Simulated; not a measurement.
Here is an input file for C₂H₇AlFN, SMILES N[CH]([AlH2])CF. Write the same calculation for the Python package.

```yaml
crystal:
  periodic: [false, false, false]
  atoms:
    - { symbol: "N", position_ang: [-1.1073, 0.0393, 1.1188] }
    - { symbol: C, position_ang: [-0.069, -0.4223, 0.272] }
    - { symbol: Al, position_ang: [1.5823, 0.6012, 0.6806] }
    - { symbol: C, position_ang: [-0.3459, -0.3197, -1.22] }
    - { symbol: F, position_ang: [0.5741, -0.9256, -1.999] }
    - { symbol: H, position_ang: [-1.4193, 1.0618, 0.7881] }
    - { symbol: H, position_ang: [-1.9651, -0.527, 0.9736] }
    - { symbol: H, position_ang: [0.1681, -1.4646, 0.5294] }
    - { symbol: H, position_ang: [2.189, 0.6313, 2.2279] }
    - { symbol: H, position_ang: [2.3753, 1.3982, -0.4394] }
    - { symbol: H, position_ang: [-1.3841, -0.8652, -1.3878] }
    - { symbol: H, position_ang: [-0.5212, 0.7376, -1.5101] }
basis:
  gaussian:
    orbitals: "6-31G*"
hamiltonian:
  xc: b3lyp
relax:
  f_tol: 0.01
  max_steps: 100
```

`c2h7alfn.py`
```python
'''Geometry optimisation of C2H7AlFN.'''

import dft as az
from ase import Atoms
import numpy as np


def main() -> None:
    atoms = Atoms(['N', 'C', 'Al', 'C', 'F', 'H', 'H', 'H', 'H', 'H', 'H', 'H'], positions=[
        (-1.1073, 0.0393, 1.1188),
        (-0.069, -0.4223, 0.272),
        (1.5823, 0.6012, 0.6806),
        (-0.3459, -0.3197, -1.22),
        (0.5741, -0.9256, -1.999),
        (-1.4193, 1.0618, 0.7881),
        (-1.9651, -0.527, 0.9736),
        (0.1681, -1.4646, 0.5294),
        (2.189, 0.6313, 2.2279),
        (2.3753, 1.3982, -0.4394),
        (-1.3841, -0.8652, -1.3878),
        (-0.5212, 0.7376, -1.5101),
    ])
    system = az.Crystal.molecule_from_ase(atoms)

    job = (
        system.calculation()
        .basis(gaussian='6-31G*')
        .functional('b3lyp')
    )
    symbols = [site.symbol for site in system.cartesian_sites]
    start = np.array([site.position_ang for site in system.cartesian_sites], dtype=float)
    def progress(event):
        if event['event'] == 'relax_step':
            row = event['data']
            print(f'step {row["step"]:3d}  E = {row["lagrangian_ev"]:.6f} eV  max force {row["allowed_force_max_ev_ang"]:.4f} eV/A')


    r = job.relax(force_tolerance=0.01, max_steps=100).session().plan().execute(on_event=progress).report
    end = np.array(r['positions_ang'])

    print('reference energy %16.6f eV' % r['reference_energy_ev'])
    print('total energy     %16.6f eV' % r['free_energy_ev'])
    print('occupied (up, down):', r['n_occupied'], ' virtual:', r['n_virtual'], ' frozen:', r['n_frozen'])

    print('bond        before    after (A)')
    for i, j in [(0, 1), (0, 5), (0, 6), (1, 2), (1, 3), (1, 7), (2, 8), (2, 9), (3, 4), (3, 10), (3, 11)]:
        d0, d1 = (np.linalg.norm(xyz[i] - xyz[j]) for xyz in (start, end))
        print(f'{symbols[i]}{i}-{symbols[j]}{j}'.ljust(10), f'{d0:8.4f} {d1:8.4f}')
    with open('c2h7alfn_opt.xyz', 'w') as handle:
        handle.write(f'{len(symbols)}\nrelaxed C2H7AlFN\n')
        handle.writelines(f'{s:2s} {x:11.6f} {y:11.6f} {z:11.6f}\n' for s, (x, y, z) in zip(symbols, end))


if __name__ == '__main__':
    main()
```

```console
$ python c2h7alfn.py
step   1  E = -12990.373049 eV  max force 3.8820 eV/A
step   2  E = -12990.780876 eV  max force 1.2756 eV/A
step   3  E = -12990.867619 eV  max force 0.5470 eV/A
step   4  E = -12990.887434 eV  max force 0.2048 eV/A
step   5  E = -12990.914311 eV  max force 0.2034 eV/A
step   6  E = -12990.935833 eV  max force 0.2990 eV/A
step   7  E = -12990.960178 eV  max force 0.2391 eV/A
step   8  E = -12990.995221 eV  max force 0.1029 eV/A
step   9  E = -12991.017994 eV  max force 0.1449 eV/A
step  10  E = -12991.031416 eV  max force 0.3289 eV/A
step  11  E = -12991.051570 eV  max force 0.1870 eV/A
step  12  E = -12991.128133 eV  max force 0.2449 eV/A
step  13  E = -12991.203307 eV  max force 0.4682 eV/A
step  14  E = -12991.250774 eV  max force 0.5923 eV/A
step  15  E = -12991.266245 eV  max force 0.4538 eV/A
step  16  E = -12991.285145 eV  max force 0.2084 eV/A
step  17  E = -12991.276266 eV  max force 0.5798 eV/A
step  18  E = -12991.292666 eV  max force 0.0639 eV/A
step  19  E = -12991.294816 eV  max force 0.0456 eV/A
step  20  E = -12991.297238 eV  max force 0.0715 eV/A
step  21  E = -12991.298361 eV  max force 0.0965 eV/A
step  22  E = -12991.299209 eV  max force 0.0944 eV/A
step  23  E = -12991.299764 eV  max force 0.1625 eV/A
step  24  E = -12991.300161 eV  max force 0.1557 eV/A
step  25  E = -12991.301328 eV  max force 0.1296 eV/A
step  26  E = -12991.302749 eV  max force 0.0355 eV/A
step  27  E = -12991.303027 eV  max force 0.0265 eV/A
step  28  E = -12991.303122 eV  max force 0.0221 eV/A
step  29  E = -12991.303093 eV  max force 0.0204 eV/A
step  30  E = -12991.303179 eV  max force 0.0037 eV/A
reference energy    -12991.303445 eV
total energy        -12991.303445 eV
occupied (up, down): [24, 24]  virtual: [69, 69]  frozen: 0
bond        before    after (A)
N0-C1        1.4171   1.5351
N0-H5        1.1190   1.0181
N0-H6        1.0381   1.0168
C1-Al2       1.9853   1.9705
C1-C3        1.5209   1.5115
C1-H7        1.0995   1.0920
Al2-H8       1.6623   1.5886
Al2-H9       1.5870   1.5901
C3-F4        1.3492   1.3902
C3-H10       1.1847   1.1018
C3-H11       1.1103   1.1001
```

What to keep in mind:
- Total energies depend on the basis set; only differences at equal settings carry meaning.
- The end point is the stationary point reached from this start; no frequency run checks that it is a minimum, and the basis set is modest.
- b3lyp holds the VWN-RPA fit, as in Gaussian; the form of ORCA and Turbomole is b3lyp5.
- The bonding changed during the relaxation, so the end is another isomer than the start names.
- Finished in 2.1 min on 1 thread of Arm Neoverse V2 (shared host), peak memory 0.27 GiB.

(Lines on the test bed's own set-up are left out of the output.)
